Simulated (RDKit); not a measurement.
# C3H3I (SMILES IC1C=C1): MMFF94

Aim: a geometry optimisation of C3H3I. Input form: a Python script.

Program for the calculation: RDKit 2026.09.1.

1 further run of the same task is left out (set aside as unsound or not needed).

## Step 1: Starting point

C3H3I has 7 atoms, charge 0, and is taken as a singlet. As SMILES, `IC1C=C1`. The coordinates come from a GFN2-xTB relaxation. The run starts from this shape.

Bond lengths: I1–C2 2.178 Å, C2–C3 1.479 Å, C2–C4 1.479 Å, C3–C4 1.305 Å, C2–H5 1.080 Å, C3–H6 1.062 Å, C4–H7 1.062 Å. Some angles: I1–C2–C3 120.3°, I1–C2–C4 120.3°, C3–C2–C4 52.3°, C2–C3–C4 63.8°, C2–C4–C3 63.8°, I1–C2–H5 108.5°, C3–C2–H5 123.0°, C4–C2–H5 123.0°, C2–C3–H6 145.0°, C4–C3–H6 151.1°.

## Step 2: A geometry optimisation at MMFF94

File mol.sdf:

```

     RDKit          3D

  7  7  0  0  0  0  0  0  0  0999 V2000
   -2.2271   -0.2903   -1.0789 I   0  0  0  0  0  0  0  0  0  0  0  0
   -0.1536    0.1808   -0.6073 C   0  0  0  0  0  0  0  0  0  0  0  0
    0.2399    0.5077    0.7807 C   0  0  0  0  0  0  0  0  0  0  0  0
    0.6062   -0.6641    0.3394 C   0  0  0  0  0  0  0  0  0  0  0  0
    0.2962    0.6475   -1.4706 H   0  0  0  0  0  0  0  0  0  0  0  0
    0.1756    1.2306    1.5558 H   0  0  0  0  0  0  0  0  0  0  0  0
    1.0628   -1.6122    0.4809 H   0  0  0  0  0  0  0  0  0  0  0  0
  2  1  1  0
  3  2  1  0
  4  3  2  0
  4  2  1  0
  5  2  1  0
  6  3  1  0
  7  4  1  0
M  END
$$$$
```

File job.py:

```python
# MMFF94 minimise with RDKit
import json
import numpy as np
from rdkit import Chem
from rdkit.Chem import AllChem

m = Chem.MolFromMolFile("mol.sdf", removeHs=False)
symbols = [a.GetSymbol() for a in m.GetAtoms()]
start = m.GetConformer().GetPositions().copy()

props = AllChem.MMFFGetMoleculeProperties(m, mmffVariant="MMFF94")
ff = AllChem.MMFFGetMoleculeForceField(m, props)
e0 = ff.CalcEnergy()
print(f"start   E = {e0:.5f} kcal/mol")
path, flag, n = [], 1, 0
while flag and n < 2000:
    flag = ff.Minimize(maxIts=50, forceTol=0.0001)
    n += 50
    path.append((n, ff.CalcEnergy(), m.GetConformer().GetPositions().tolist()))
    print(f"{n:5d}   E = {path[-1][1]:.5f} kcal/mol")
print("converged" if flag == 0 else "iteration limit reached")
final = m.GetConformer().GetPositions()
for a, p in zip(symbols, final):
    print(f"{a:<2} {p[0]:11.5f} {p[1]:11.5f} {p[2]:11.5f}")
print(f"energy gained {e0 - path[-1][1]:.4f} kcal/mol")
json.dump(dict(symbols=symbols, start=start.tolist(), start_energy=e0, energy=path[-1][1], final=final.tolist(), path=path, success=flag == 0), open("results.json", "w"))
```

Command:

```bash
$ python job.py
```

Output:

```text
start   E = 36.44791 kcal/mol
   50   E = 30.76665 kcal/mol
converged
I     -2.15419    -0.30298    -0.96817
C     -0.17697     0.17893    -0.61169
C      0.19021     0.50520     0.73154
C      0.55508    -0.66134     0.28475
H      0.38041     0.65733    -1.40554
H      0.16424     1.21335     1.52150
H      1.04122    -1.59050     0.44761
energy gained 5.6813 kcal/mol
```

Run time: 0.1 s. Hardware: 1 thread of AMD EPYC 9R45 (Zen 5), shared host.

After the run. Bond lengths: I1–C2 2.066 Å, C2–C3 1.430 Å, C2–C4 1.430 Å, C3–C4 1.301 Å, C2–H5 1.082 Å, C3–H6 1.061 Å, C4–H7 1.061 Å. Some angles: I1–C2–C3 117.4°, I1–C2–C4 117.4°, C3–C2–C4 54.1°, C2–C3–C4 62.9°, C2–C4–C3 62.9°, I1–C2–H5 118.0°, C3–C2–H5 117.1°, C4–C2–H5 117.1°, C2–C3–H6 147.7°, C4–C3–H6 149.4°.

## Step 3: Results

Level: MMFF94.

| quantity | value |
| --- | --- |
| steric energy (arbitrary zero) | 0.04903 Eh |

What this shows: At the final geometry: Bond lengths: I1–C2 2.066 Å, C2–C3 1.430 Å, C2–C4 1.430 Å, C3–C4 1.301 Å, C2–H5 1.082 Å, C3–H6 1.061 Å, C4–H7 1.061 Å. Some angles: I1–C2–C3 117.4°, I1–C2–C4 117.4°, C3–C2–C4 54.1°, C2–C3–C4 62.9°, C2–C4–C3 62.9°, I1–C2–H5 118.0°, C3–C2–H5 117.1°, C4–C2–H5 117.1°, C2–C3–H6 147.7°, C4–C3–H6 149.4°.
